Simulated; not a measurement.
# CuAu3: one candidate structure

Aim: relax CuAu3 from this start, A15 type (Pm-3n, No. 223), and see where it ends.

Computed with an electronic-structure code (DFT PBE, scalar-relativistic, plane waves, PAW, unless a step's input says otherwise).

### Step 1. The starting structure

It takes space group Pm-3n (No. 223, cubic). The conventional cell has a = 5.090 Å, b = 5.090 Å, c = 5.090 Å, α = 90.00°, β = 90.00°, γ = 90.00°. Around Cu (site symmetry m-3) lie 12 Au at 2.85 Å. Au (site symmetry -4m2) is surrounded by 2 Au at 2.54 Å and 4 Cu at 2.85 Å.

Coordinates:

```xyz
8
Lattice="5.0900 0.0000 0.0000 0.0000 5.0900 0.0000 0.0000 0.0000 5.0900" Properties=species:S:1:pos:R:3 pbc="T T T"
Cu    0.0000    0.0000    0.0000
Cu    2.5450    2.5450    2.5450
Au    0.0000    2.5450    1.2725
Au    0.0000    2.5450    3.8175
Au    1.2725    0.0000    2.5450
Au    3.8175    0.0000    2.5450
Au    2.5450    3.8175    0.0000
Au    2.5450    1.2725    0.0000
```

### Step 2. A first look at the start

The input, input.yaml:

```yaml
crystal:
  lattice:
    - [5.0899908964, 0.0, 0.0]
    - [0.0, 5.0899908964, 0.0]
    - [0.0, 0.0, 5.0899908964]
  atoms:
    - { symbol: Cu, position: [0.0, 0.0, 0.0] }
    - { symbol: Cu, position: [0.5, 0.5, 0.5] }
    - { symbol: Au, position: [0.0, 0.5, 0.25] }
    - { symbol: Au, position: [0.0, 0.5, 0.75] }
    - { symbol: Au, position: [0.25, 0.0, 0.5] }
    - { symbol: Au, position: [0.75, 0.0, 0.5] }
    - { symbol: Au, position: [0.5, 0.75, 0.0] }
    - { symbol: Au, position: [0.5, 0.25, 0.0] }
basis:
  ecutwfc: 420
kpoints:
  mp_grid: { grid: [4, 4, 4] }
hamiltonian:
  xc: pbe
scf:
  occupations: { method: gaussian, width: 0.1 }
  lower_state_search: "off"
output:
  forces: true
  stress: true
  eigenvalues: true
```

Started as:

```
$ dft run input.yaml --threads 1 --pin off --max-ram 2560MiB --backend cpu --events-out ev --progress --plain --runs-dir out
```

Output, shortened:

```text
[...]
SCF converged after 7 iterations
Free energy (F): -92145.400542 eV
[...]
E sigma→0 (E₀):  -92145.398134 eV
Entropy (-TS):   -0.004817 eV (-0.602 meV/atom)
Fermi energy:    18.680453 eV
[...]
--- Forces (eV/Å), atoms counted from 1 ---
  atom   1  Cu    -0.00000000     0.00000000     0.00000000
  atom   2  Cu     0.00000000     0.00000000     0.00000000
  atom   3  Au     0.00000000     0.00000000     0.00000000
  atom   4  Au     0.00000000     0.00000000    -0.00000000
  atom   5  Au    -0.00000000    -0.00000000     0.00000000
  atom   6  Au    -0.00000000     0.00000000     0.00000000
  atom   7  Au     0.00000000    -0.00000000     0.00000000
  atom   8  Au    -0.00000000     0.00000000     0.00000000
[...]
--- Stress (GPa, compression-positive) ---
        6.689079       0.000000       0.000000
        0.000000       6.689079      -0.000000
        0.000000       0.000000       6.689079
  P = ⅓ Tr σ = 6.6891 GPa (66.891 kbar)
--- Band table (eV; the first three rows and the last of 10) ---
[...]
```

Run time: 2.3 s. Hardware: 1 thread of AMD EPYC 9B45 (Zen 5), shared host; peak memory 0.47 GiB.

Read-out: pressure 6.7 GPa, largest force 0.00 eV/Å, gap on this mesh none (metal). With stress or forces this large, a rough relaxation on a coarse mesh goes ahead of the careful one.

(Continued in part 2 of 3.)
